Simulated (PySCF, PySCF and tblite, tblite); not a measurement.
# C₅H₆F₂: a scan of ring puckering, part 2 of 4

PySCF and tblite. Atoms count from 0. Earlier steps stand in the parts before.

## Step 9: Shieldings, coordinate held at 6.9: BP86/pcSseg-1

What the job is given:

```
{"job": {"kind": "nmr", "xc": "BP86", "basis": "pcSseg-1", "every": 1, "pop": false}, "charge": 0, "multiplicity": 1}
C      1.887571     0.257470     0.042607
C      0.447150    -0.066566     0.100850
C     -0.323308    -1.060640     0.550461
C     -1.633651    -0.417102     0.165310
C     -0.740948     0.644469    -0.516329
F     -0.961300     1.939341    -0.165344
F     -0.783228     0.630108    -1.873508
H      2.218767     0.294398    -0.995314
H      2.466029    -0.488524     0.581075
H      2.064235     1.239024     0.481499
H     -0.122201    -1.970797     1.082033
H     -2.215744    -0.020333     0.994059
H     -2.278327    -0.970442    -0.516195
```

The log of the run:

```text
coarse grid: 11328 points
cycle   1  E = -393.5534194506  dE =  8.794e-01  |g| = 7.865e-01  |ddm| = 3.408e+00
cycle   2  E = -393.3658575438  dE =  1.876e-01  |g| = 1.330e+00  |ddm| = 1.442e+00
cycle   3  E = -393.6657132742  dE = -2.999e-01  |g| = 1.405e-01  |ddm| = 9.199e-01
cycle   4  E = -393.6696585209  dE = -3.945e-03  |g| = 4.656e-02  |ddm| = 1.518e-01
cycle   5  E = -393.6700910432  dE = -4.325e-04  |g| = 1.473e-02  |ddm| = 5.254e-02
cycle   6  E = -393.6701306284  dE = -3.959e-05  |g| = 6.727e-03  |ddm| = 1.629e-02
cycle   7  E = -393.6701400035  dE = -9.375e-06  |g| = 2.971e-03  |ddm| = 7.997e-03
final grid: 111480 points
cycle   8  E = -393.7445586541  dE = -4.911e-05  |g| = 9.083e-03  |ddm| = 4.229e-02
cycle   9  E = -393.7444658055  dE =  9.285e-05  |g| = 2.113e-02  |ddm| = 2.698e-02
cycle  10  E = -393.7445769215  dE = -1.111e-04  |g| = 2.912e-03  |ddm| = 2.021e-02
cycle  11  E = -393.7445793020  dE = -2.381e-06  |g| = 4.574e-04  |ddm| = 2.800e-03
cycle  12  E = -393.7445793214  dE = -1.940e-08  |g| = 2.144e-04  |ddm| = 4.817e-04
cycle  13  E = -393.7445793284  dE = -7.019e-09  |g| = 3.084e-05  |ddm| = 1.334e-04
cycle  14  E = -393.7445793286  dE = -1.853e-10  |g| = 1.403e-05  |ddm| = 4.599e-05
converged SCF energy = -393.7445793286

GIAO shielding tensors (ppm)
atom      isotropic    diamagn.    paramagn.     s11        s22        s33       span
  0 C      168.485     246.592     -78.107    154.705    166.854    183.896     29.192
  1 C       27.013     261.494    -234.481    -75.834     35.990    120.882    196.717
  2 C       43.175     251.710    -208.535    -69.117     44.820    153.823    222.939
  3 C      133.087     254.685    -121.598    121.416    127.478    150.367     28.951
  4 C       53.065     241.836    -188.771     35.516     44.304     79.375     43.859
  5 F      280.886     473.958    -193.072    186.054    318.534    338.071    152.017
  6 F      291.351     474.546    -183.195    163.005    323.110    387.939    224.933
  7 H       29.681      28.291       1.390     25.519     28.324     35.201      9.682
  8 H       29.830      28.552       1.278     26.097     28.348     35.045      8.948
  9 H       29.719      28.369       1.350     25.594     28.411     35.151      9.557
 10 H       25.312      32.996      -7.684     23.307     25.486     27.143      3.836
 11 H       28.652      29.879      -1.227     26.343     27.193     32.419      6.076
 12 H       28.725      29.307      -0.582     25.972     27.199     33.005      7.034
```

It took 18 s on 1 thread of INTEL XEON PLATINUM 8581C at 2.30GHz, shared host; peak memory 0.58 GiB.

This run: HOMO -6.61 eV, LUMO -1.31 eV; dipole 2.26 D.

## Step 10: Shieldings, coordinate held at 32.2: BP86/pcSseg-1

What the job is given:

```
{"job": {"kind": "nmr", "xc": "BP86", "basis": "pcSseg-1", "every": 1, "pop": false}, "charge": 0, "multiplicity": 1}
C      1.868254     0.316123     0.172578
C      0.433434    -0.034612     0.166869
C     -0.322046    -1.141887     0.236017
C     -1.613983    -0.346118     0.271625
C     -0.771033     0.588604    -0.605316
F     -1.013893     1.932502    -0.553358
F     -0.783374     0.285332    -1.919231
H      2.236246     0.409085    -0.849850
H      2.441264    -0.447921     0.692651
H      2.012956     1.276615     0.665964
H     -0.125440    -2.143121     0.576649
H     -1.849290     0.075713     1.241089
H     -2.509871    -0.761428    -0.196771
```

The log of the run:

```text
coarse grid: 11328 points
cycle   1  E = -393.5215042149  dE =  8.980e-01  |g| = 7.911e-01  |ddm| = 3.306e+00
cycle   2  E = -393.3235152351  dE =  1.980e-01  |g| = 1.357e+00  |ddm| = 1.383e+00
cycle   3  E = -393.6340703722  dE = -3.106e-01  |g| = 1.419e-01  |ddm| = 8.593e-01
cycle   4  E = -393.6382046172  dE = -4.134e-03  |g| = 4.522e-02  |ddm| = 1.776e-01
cycle   5  E = -393.6386126656  dE = -4.080e-04  |g| = 1.334e-02  |ddm| = 5.930e-02
cycle   6  E = -393.6386488895  dE = -3.622e-05  |g| = 4.521e-03  |ddm| = 1.766e-02
cycle   7  E = -393.6386516138  dE = -2.724e-06  |g| = 2.337e-03  |ddm| = 5.535e-03
final grid: 111480 points
cycle   8  E = -393.7136610199  dE = -5.325e-05  |g| = 8.108e-03  |ddm| = 4.139e-02
cycle   9  E = -393.7135643912  dE =  9.663e-05  |g| = 2.071e-02  |ddm| = 2.777e-02
cycle  10  E = -393.7136756946  dE = -1.113e-04  |g| = 3.199e-03  |ddm| = 2.084e-02
cycle  11  E = -393.7136783114  dE = -2.617e-06  |g| = 4.935e-04  |ddm| = 3.257e-03
cycle  12  E = -393.7136783706  dE = -5.923e-08  |g| = 2.172e-04  |ddm| = 6.203e-04
cycle  13  E = -393.7136783514  dE =  1.922e-08  |g| = 2.598e-05  |ddm| = 1.448e-04
cycle  14  E = -393.7136783515  dE = -1.201e-10  |g| = 1.498e-05  |ddm| = 4.086e-05
converged SCF energy = -393.7136783515

GIAO shielding tensors (ppm)
atom      isotropic    diamagn.    paramagn.     s11        s22        s33       span
  0 C      166.660     247.146     -80.486    152.167    164.275    183.540     31.373
  1 C       13.206     259.889    -246.683    -89.161     11.092    117.689    206.851
  2 C       41.641     253.612    -211.971    -75.412     44.579    155.757    231.169
  3 C      135.843     252.379    -116.535    122.275    138.627    146.627     24.352
  4 C       56.062     241.087    -185.024     37.277     46.907     84.004     46.727
  5 F      259.739     473.262    -213.523    190.157    270.290    318.770    128.613
  6 F      269.137     474.604    -205.467     85.759    316.588    405.063    319.303
  7 H       29.441      28.435       1.006     25.343     28.053     34.928      9.585
  8 H       29.625      28.450       1.175     25.888     28.239     34.748      8.860
  9 H       29.598      28.526       1.073     25.762     28.272     34.761      8.999
 10 H       25.200      32.535      -7.335     22.903     25.243     27.453      4.550
 11 H       28.715      30.582      -1.868     25.154     28.343     32.647      7.492
 12 H       28.847      29.392      -0.545     25.764     26.816     33.961      8.198
```

It took 18 s on 1 thread of INTEL XEON PLATINUM 8581C at 2.30GHz, shared host; peak memory 0.59 GiB.

In short: HOMO -6.37 eV, LUMO -1.75 eV; dipole 2.44 D.

## Step 11: Shieldings, coordinate held at -26.3: BP86/pcSseg-1

What the job is given:

```
{"job": {"kind": "nmr", "xc": "BP86", "basis": "pcSseg-1", "every": 1, "pop": false}, "charge": 0, "multiplicity": 1}
C      1.894318     0.135505    -0.116869
C      0.447028    -0.124182     0.022520
C     -0.369742    -0.771048     0.866343
C     -1.602799    -0.507500     0.027188
C     -0.771130     0.704720    -0.425797
F     -0.970053     1.813615     0.321253
F     -0.885239     1.122787    -1.719076
H      2.175966     0.105759    -1.168728
H      2.465165    -0.608890     0.432480
H      2.136211     1.129051     0.261990
H     -0.204021    -1.499659     1.638596
H     -2.546113    -0.278919     0.526322
H     -1.757316    -1.230357    -0.766094
```

The log of the run:

```text
coarse grid: 11328 points
cycle   1  E = -393.5331083393  dE =  8.928e-01  |g| = 7.891e-01  |ddm| = 3.309e+00
cycle   2  E = -393.3400401342  dE =  1.931e-01  |g| = 1.345e+00  |ddm| = 1.387e+00
cycle   3  E = -393.6454409014  dE = -3.054e-01  |g| = 1.408e-01  |ddm| = 8.646e-01
cycle   4  E = -393.6494665861  dE = -4.026e-03  |g| = 4.555e-02  |ddm| = 1.753e-01
cycle   5  E = -393.6498812020  dE = -4.146e-04  |g| = 1.382e-02  |ddm| = 5.877e-02
cycle   6  E = -393.6499167874  dE = -3.559e-05  |g| = 5.704e-03  |ddm| = 1.671e-02
cycle   7  E = -393.6499223562  dE = -5.569e-06  |g| = 3.273e-03  |ddm| = 7.146e-03
cycle   8  E = -393.6499243960  dE = -2.040e-06  |g| = 2.585e-04  |ddm| = 3.358e-03
final grid: 111480 points
cycle   9  E = -393.7255285441  dE = -6.196e-05  |g| = 5.038e-03  |ddm| = 3.625e-02
cycle  10  E = -393.7255201623  dE =  8.382e-06  |g| = 7.724e-03  |ddm| = 1.190e-02
cycle  11  E = -393.7255347556  dE = -1.459e-05  |g| = 1.157e-03  |ddm| = 7.529e-03
cycle  12  E = -393.7255349412  dE = -1.855e-07  |g| = 3.050e-04  |ddm| = 1.073e-03
cycle  13  E = -393.7255349506  dE = -9.495e-09  |g| = 1.701e-04  |ddm| = 3.310e-04
cycle  14  E = -393.7255349582  dE = -7.522e-09  |g| = 3.107e-05  |ddm| = 1.872e-04
cycle  15  E = -393.7255349584  dE = -2.007e-10  |g| = 1.395e-05  |ddm| = 3.579e-05
converged SCF energy = -393.7255349584

GIAO shielding tensors (ppm)
atom      isotropic    diamagn.    paramagn.     s11        s22        s33       span
  0 C      167.382     246.981     -79.600    153.026    165.386    183.733     30.707
  1 C       18.075     260.204    -242.130    -84.878     20.123    118.980    203.858
  2 C       41.743     253.298    -211.554    -73.416     43.703    154.943    228.359
  3 C      134.721     252.934    -118.213    120.980    136.014    147.168     26.188
  4 C       55.300     241.288    -185.988     37.665     46.072     82.163     44.499
  5 F      278.754     474.751    -195.998    106.771    320.320    409.170    302.399
  6 F      264.795     473.319    -208.523    195.794    280.602    317.990    122.195
  7 H       29.651      28.483       1.168     25.736     28.332     34.887      9.151
  8 H       29.686      28.481       1.206     25.921     28.296     34.842      8.921
  9 H       29.512      28.387       1.125     25.390     28.094     35.054      9.664
 10 H       25.228      32.623      -7.395     22.999     25.326     27.359      4.360
 11 H       28.859      29.375      -0.516     25.780     26.973     33.824      8.045
 12 H       28.699      30.570      -1.871     25.630     28.020     32.447      6.818
```

It took 18 s on 1 thread of INTEL XEON PLATINUM 8581C at 2.30GHz, shared host; peak memory 0.59 GiB.

In short: HOMO -6.45 eV, LUMO -1.61 eV; dipole 2.39 D.

## Step 12: Shieldings, coordinate held at -13.6: BP86/pcSseg-1

What the job is given:

```
{"job": {"kind": "nmr", "xc": "BP86", "basis": "pcSseg-1", "every": 1, "pop": false}, "charge": 0, "multiplicity": 1}
C      1.894827     0.186582    -0.059644
C      0.449552    -0.098065     0.053924
C     -0.347103    -0.897667     0.770399
C     -1.622435    -0.471816     0.081563
C     -0.749420     0.678318    -0.464968
F     -0.953335     1.866854     0.156154
F     -0.835832     0.950731    -1.795341
H      2.189438     0.190336    -1.108474
H      2.471273    -0.562983     0.476073
H      2.114296     1.173175     0.349116
H     -0.163723    -1.693632     1.466548
H     -2.462036    -0.161089     0.703059
H     -1.960454    -1.150338    -0.697208
```

The log of the run:

```text
coarse grid: 11328 points
cycle   1  E = -393.5486996046  dE =  8.825e-01  |g| = 7.867e-01  |ddm| = 3.362e+00
cycle   2  E = -393.3604043224  dE =  1.883e-01  |g| = 1.332e+00  |ddm| = 1.418e+00
cycle   3  E = -393.6609102134  dE = -3.005e-01  |g| = 1.405e-01  |ddm| = 8.974e-01
cycle   4  E = -393.6648628445  dE = -3.953e-03  |g| = 4.641e-02  |ddm| = 1.631e-01
cycle   5  E = -393.6652893881  dE = -4.265e-04  |g| = 1.484e-02  |ddm| = 5.547e-02
cycle   6  E = -393.6653299898  dE = -4.060e-05  |g| = 6.812e-03  |ddm| = 1.691e-02
cycle   7  E = -393.6653388411  dE = -8.851e-06  |g| = 3.044e-03  |ddm| = 8.200e-03
final grid: 111480 points
cycle   8  E = -393.7409071979  dE = -4.839e-05  |g| = 9.616e-03  |ddm| = 3.652e-02
cycle   9  E = -393.7407941598  dE =  1.130e-04  |g| = 2.304e-02  |ddm| = 2.961e-02
cycle  10  E = -393.7409278995  dE = -1.337e-04  |g| = 3.042e-03  |ddm| = 2.219e-02
cycle  11  E = -393.7409303818  dE = -2.482e-06  |g| = 4.468e-04  |ddm| = 2.958e-03
cycle  12  E = -393.7409304352  dE = -5.340e-08  |g| = 2.123e-04  |ddm| = 4.800e-04
cycle  13  E = -393.7409304423  dE = -7.057e-09  |g| = 2.838e-05  |ddm| = 1.332e-04
cycle  14  E = -393.7409304424  dE = -1.594e-10  |g| = 1.375e-05  |ddm| = 4.351e-05
converged SCF energy = -393.7409304424

GIAO shielding tensors (ppm)
atom      isotropic    diamagn.    paramagn.     s11        s22        s33       span
  0 C      168.294     246.686     -78.393    154.376    166.611    183.894     29.518
  1 C       25.112     261.075    -235.962    -77.796     32.612    120.521    198.317
  2 C       42.755     252.244    -209.489    -70.002     44.326    153.941    223.943
  3 C      133.390     254.137    -120.746    120.364    130.423    149.383     29.019
  4 C       53.641     241.679    -188.038     36.422     44.666     79.835     43.414
  5 F      291.429     474.723    -183.294    147.446    323.860    402.980    255.534
  6 F      274.542     473.665    -199.124    192.997    310.588    320.040    127.043
  7 H       29.710      28.411       1.300     25.639     28.419     35.073      9.434
  8 H       29.794      28.531       1.263     26.039     28.345     34.998      8.960
  9 H       29.639      28.305       1.334     25.484     28.233     35.200      9.716
 10 H       25.293      32.883      -7.590     23.224     25.447     27.207      3.983
 11 H       28.784      29.258      -0.474     25.847     27.166     33.338      7.491
 12 H       28.653      30.209      -1.557     26.295     27.367     32.296      6.001
```

It took 18 s on 1 thread of INTEL XEON PLATINUM 8581C at 2.30GHz, shared host; peak memory 0.59 GiB.

Key values: HOMO -6.57 eV, LUMO -1.38 eV; dipole 2.29 D.

## Step 13: Shieldings, coordinate held at 0: BP86/pcSseg-1

What the job is given:

```
{"job": {"kind": "nmr", "xc": "BP86", "basis": "pcSseg-1", "every": 1, "pop": false}, "charge": 0, "multiplicity": 1}
C      1.892021     0.235090     0.007638
C      0.449457    -0.076118     0.086454
C     -0.328494    -1.013538     0.633080
C     -1.632423    -0.435068     0.139584
C     -0.741341     0.655852    -0.498082
F     -0.955097     1.922304    -0.055019
F     -0.798959     0.735955    -1.853571
H      2.210919     0.261827    -1.034283
H      2.471293    -0.511999     0.543750
H      2.082818     1.218131     0.437728
H     -0.131361    -1.888316     1.222221
H     -2.311909    -0.059782     0.902839
H     -2.178366    -1.034320    -0.586955
```

The log of the run:

```text
coarse grid: 11328 points
cycle   1  E = -393.5548725834  dE =  8.772e-01  |g| = 7.863e-01  |ddm| = 3.431e+00
cycle   2  E = -393.3673916234  dE =  1.875e-01  |g| = 1.330e+00  |ddm| = 1.454e+00
cycle   3  E = -393.6671844581  dE = -2.998e-01  |g| = 1.405e-01  |ddm| = 9.305e-01
cycle   4  E = -393.6711320670  dE = -3.948e-03  |g| = 4.670e-02  |ddm| = 1.464e-01
cycle   5  E = -393.6715661402  dE = -4.341e-04  |g| = 1.494e-02  |ddm| = 5.133e-02
cycle   6  E = -393.6716069409  dE = -4.080e-05  |g| = 6.825e-03  |ddm| = 1.621e-02
cycle   7  E = -393.6716168159  dE = -9.875e-06  |g| = 2.933e-03  |ddm| = 8.083e-03
final grid: 111480 points
cycle   8  E = -393.7457800323  dE = -4.843e-05  |g| = 9.031e-03  |ddm| = 4.158e-02
cycle   9  E = -393.7456893759  dE =  9.066e-05  |g| = 2.085e-02  |ddm| = 2.674e-02
cycle  10  E = -393.7457982017  dE = -1.088e-04  |g| = 2.906e-03  |ddm| = 2.000e-02
cycle  11  E = -393.7458005682  dE = -2.367e-06  |g| = 4.314e-04  |ddm| = 2.727e-03
cycle  12  E = -393.7458005379  dE =  3.038e-08  |g| = 2.013e-04  |ddm| = 4.706e-04
cycle  13  E = -393.7458005443  dE = -6.448e-09  |g| = 2.972e-05  |ddm| = 1.276e-04
cycle  14  E = -393.7458005442  dE =  8.208e-11  |g| = 1.287e-05  |ddm| = 4.274e-05
converged SCF energy = -393.7458005442

GIAO shielding tensors (ppm)
atom      isotropic    diamagn.    paramagn.     s11        s22        s33       span
  0 C      168.550     246.553     -78.003    154.825    166.911    183.913     29.088
  1 C       27.665     261.651    -233.986    -75.159     37.167    120.986    196.145
  2 C       43.307     251.482    -208.175    -68.850     44.982    153.789    222.639
  3 C      132.954     254.920    -121.966    122.545    125.608    150.709     28.164
  4 C       52.790     241.903    -189.113     35.114     44.135     79.121     44.007
  5 F      287.283     474.269    -186.986    176.349    321.092    364.409    188.061
  6 F      286.962     474.287    -187.325    175.252    320.991    364.642    189.390
  7 H       29.707      28.313       1.394     25.554     28.383     35.183      9.629
  8 H       29.843      28.558       1.285     26.120     28.346     35.062      8.942
  9 H       29.711      28.321       1.390     25.554     28.377     35.200      9.647
 10 H       25.319      33.045      -7.726     23.340     25.500     27.117      3.777
 11 H       28.672      29.524      -0.852     26.174     27.173     32.668      6.494
 12 H       28.676      29.533      -0.856     26.166     27.195     32.668      6.502
```

It took 18 s on 1 thread of INTEL XEON PLATINUM 8581C at 2.30GHz, shared host; peak memory 0.59 GiB.

In short: HOMO -6.62 eV, LUMO -1.29 eV; dipole 2.25 D.

[end of part 2 of 4]

Hardware used for the timed runs behind this: one thread of Intel Xeon Platinum 8581C. The machines were shared with other jobs.
